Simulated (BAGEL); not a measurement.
# RI-MP2/def2-SVP (density fitting with qzvpp-jkfit) run of C2HBrF2 (2-bromo-1,1-difluoroethene)

What is the energy change on altering one bond length of C2HBrF2 (2-bromo-1,1-difluoroethene) at RI-MP2/def2-SVP (density fitting with qzvpp-jkfit)? 

The results are computed with BAGEL 1.2.2.

6 further runs of the same task are left out: 6 that didn't finish. Runs told in other sessions of the task aren't counted.

## Step 1: Starting point

C2HBrF2 has 6 atoms, charge 0, and is taken as a singlet. SMILES: `FC(F)=CBr`. The coordinates come from a GFN2-xTB relaxation.

Bond lengths: F1–C2 1.326 Å, C2–F3 1.318 Å, C2–C4 1.322 Å, C4–Br5 1.873 Å, C4–H6 1.076 Å. Angles: F1–C2–F3 110.4°, F1–C2–C4 123.0°, F3–C2–C4 126.6°, C2–C4–Br5 122.3°, C2–C4–H6 121.3°, Br5–C4–H6 116.4°.

## Step 2: A single-point energy at RI-MP2/def2-SVP (density fitting with qzvpp-jkfit)

File input.json:

```json
{ "bagel" : [

{
  "title" : "molecule",
  "basis" : "svp",
  "df_basis" : "qzvpp-jkfit",
  "angstrom" : true,
  "geometry" : [
    { "atom" : "F", "xyz" : [       0.878800,      -0.883860,       1.362300 ] },
    { "atom" : "C", "xyz" : [       0.254240,      -0.583110,       0.232500 ] },
    { "atom" : "F", "xyz" : [       0.139890,      -1.653530,      -0.528350 ] },
    { "atom" : "C", "xyz" : [      -0.177000,       0.633830,      -0.050370 ] },
    { "atom" : "Br", "xyz" : [      -1.058630,       1.037130,      -1.653400 ] },
    { "atom" : "H", "xyz" : [      -0.037290,       1.449540,       0.637320 ] }
  ]
},

{ "title" : "hf" },

{ "title" : "mp2", "ncore" : 13 }

]}
```

The run is started by

```
$ BAGEL_NUM_THREADS=1 BAGEL input.json > input.out
```

The log of the run:

```text
* using 1 threads per process

  ===============================================================
  ===============================================================

  *** Geometry ***

  { "atom" : "F", "xyz" : [      1.660691,     -1.670253,      2.574374 ] },
  { "atom" : "C", "xyz" : [      0.480444,     -1.101918,      0.439361 ] },
  { "atom" : "F", "xyz" : [      0.264354,     -3.124719,     -0.998437 ] },
  { "atom" : "C", "xyz" : [     -0.334482,      1.197765,     -0.095186 ] },
  { "atom" : "Br", "xyz" : [     -2.000521,      1.959892,     -3.124473 ] },
  { "atom" : "H", "xyz" : [     -0.070468,      2.739234,      1.204360 ] },

  Number of auxiliary basis functions:      588

  Since a DF basis is specified, we compute 2- and 3-index integrals:
    o Being stored without compression. Storage requirement is 0.041 GB

  Number of basis functions:       93
  Number of electrons      :       66

    * METHOD: MOLECULE                             0.31

  *** RHF ***

  === Nuclear Repulsion ===
   309.5035609638

      * DIIS with orbital gradients will be used.

  === RHF iteration (svp) ===
      0      -2846.88441500          0.01453293           0.12
      1      -2846.98544800          0.00892415           0.12
      2      -2847.02788531          0.00117340           0.11
      3      -2847.02929535          0.00027745           0.12
      4      -2847.02938372          0.00012273           0.12
      5      -2847.02939975          0.00003725           0.12
      6      -2847.02940247          0.00001754           0.12
      7      -2847.02940287          0.00000463           0.12
      8      -2847.02940289          0.00000221           0.12
      9      -2847.02940290          0.00000089           0.12
     10      -2847.02940290          0.00000031           0.12
     11      -2847.02940290          0.00000013           0.12
     12      -2847.02940290          0.00000005           0.12
     13      -2847.02940290          0.00000002           0.12
     14      -2847.02940290          0.00000001           0.12
    * SCF iteration converged.

    * Permanent dipole moment:
           (   -0.026722,    -0.379716,    -0.241568) a.u.

    * METHOD: HF                                   2.01

  *** RHF ***

  === Nuclear Repulsion ===
   309.5035609638

      * DIIS with orbital gradients will be used.

  === RHF iteration (svp) ===
      0      -2847.02940290          0.00000000           0.11
    * SCF iteration converged.

    * Permanent dipole moment:
           (   -0.026722,    -0.379716,    -0.241568) a.u.

  === DF-MP2 calculation ===

    * freezing 13 orbitals
    * 3-index integral transformation done
    * assembly done

      MP2 correlation energy:   -0.8531778964      0.07

      MP2 total energy:       -2847.8825807930

    * METHOD: MP2                                  0.32

  ===============================================================
```

Run time: 2.8 s. Hardware: 1 thread of Arm Neoverse V2, shared host; peak memory 0.17 GiB.

## Step 3: The distorted shape, same level

File mp2.json:

```json
{ "bagel": [

{
  "title": "molecule",
  "basis": "svp",
  "df_basis": "qzvpp-jkfit",
  "angstrom": true,
  "geometry": [
    { "atom": "F", "xyz": [       1.011040,      -0.944353,       1.602746 ] },
    { "atom": "C", "xyz": [       0.386480,      -0.643603,       0.472946 ] },
    { "atom": "F", "xyz": [       0.272130,      -1.714023,      -0.287904 ] },
    { "atom": "C", "xyz": [      -0.044760,       0.573337,       0.190076 ] },
    { "atom": "Br", "xyz": [      -1.058630,       1.037130,      -1.653400 ] },
    { "atom": "H", "xyz": [       0.094950,       1.389047,       0.877766 ] }
  ]
},

{
  "title": "hf"
},

{
  "title": "mp2",
  "ncore": 13
}

]}
```

The run is started by

```
$ BAGEL_NUM_THREADS=1 BAGEL mp2.json > mp2.out
```

The log of the run:

```text
* using 1 threads per process

  ===============================================================
  ===============================================================

  *** Geometry ***

  { "atom" : "F", "xyz" : [      1.910589,     -1.784569,      3.028751 ] },
  { "atom" : "C", "xyz" : [      0.730341,     -1.216233,      0.893738 ] },
  { "atom" : "F", "xyz" : [      0.514251,     -3.239034,     -0.544060 ] },
  { "atom" : "C", "xyz" : [     -0.084584,      1.083450,      0.359192 ] },
  { "atom" : "Br", "xyz" : [     -2.000521,      1.959892,     -3.124473 ] },
  { "atom" : "H", "xyz" : [      0.179429,      2.624918,      1.658737 ] },

  Number of auxiliary basis functions:      588

  Since a DF basis is specified, we compute 2- and 3-index integrals:
    o Being stored without compression. Storage requirement is 0.041 GB

  Number of basis functions:       93
  Number of electrons      :       66

    * METHOD: MOLECULE                             0.33

  *** RHF ***

  === Nuclear Repulsion ===
   292.1165454116

      * DIIS with orbital gradients will be used.

  === RHF iteration (svp) ===
      0      -2846.86033245          0.01458908           0.13
      1      -2846.96005646          0.00910209           0.13
      2      -2847.00402774          0.00116121           0.13
      3      -2847.00541330          0.00028801           0.13
      4      -2847.00550138          0.00013376           0.13
      5      -2847.00551849          0.00003622           0.14
      6      -2847.00552127          0.00001614           0.13
      7      -2847.00552169          0.00000458           0.13
      8      -2847.00552173          0.00000227           0.13
      9      -2847.00552173          0.00000102           0.13
     10      -2847.00552174          0.00000040           0.14
     11      -2847.00552174          0.00000018           0.14
     12      -2847.00552174          0.00000006           0.13
     13      -2847.00552174          0.00000003           0.14
     14      -2847.00552174          0.00000001           0.14
     15      -2847.00552174          0.00000001           0.13
    * SCF iteration converged.

    * Permanent dipole moment:
           (   -0.110323,    -0.310403,    -0.378342) a.u.

    * METHOD: HF                                   2.41

  *** RHF ***

  === Nuclear Repulsion ===
   292.1165454116

      * DIIS with orbital gradients will be used.

  === RHF iteration (svp) ===
      0      -2847.00552174          0.00000000           0.13
    * SCF iteration converged.

    * Permanent dipole moment:
           (   -0.110323,    -0.310403,    -0.378342) a.u.

  === DF-MP2 calculation ===

    * freezing 13 orbitals
    * 3-index integral transformation done
    * assembly done

      MP2 correlation energy:   -0.8547575894      0.09

      MP2 total energy:       -2847.8602793253

    * METHOD: MP2                                  0.38

  ===============================================================
```

It took 3.3 s on 1 thread of Arm Neoverse V2, shared host; peak memory 0.17 GiB.

## Step 4: Summary of results

Level: RI-MP2/def2-SVP (density fitting with qzvpp-jkfit), 13 core orbitals frozen.

| quantity | value |
| --- | --- |
| first shape: total energy | -2847.88258 Eh |
| first shape: correlation energy (13 core orbitals frozen) | -853.2 mEh |
| distorted shape: total energy | -2847.86028 Eh |
| distorted shape: correlation energy (13 core orbitals frozen) | -854.8 mEh |
| energy change with the C4–Br5 bond stretched from 1.873 to 2.154 Å | 0.607 eV |

What this shows: With the C4–Br5 bond stretched from 1.873 to 2.154 Å the energy rises by 0.61 eV (58.6 kJ/mol). The first shape isn't relaxed at this level, so the change isn't measured from a minimum.
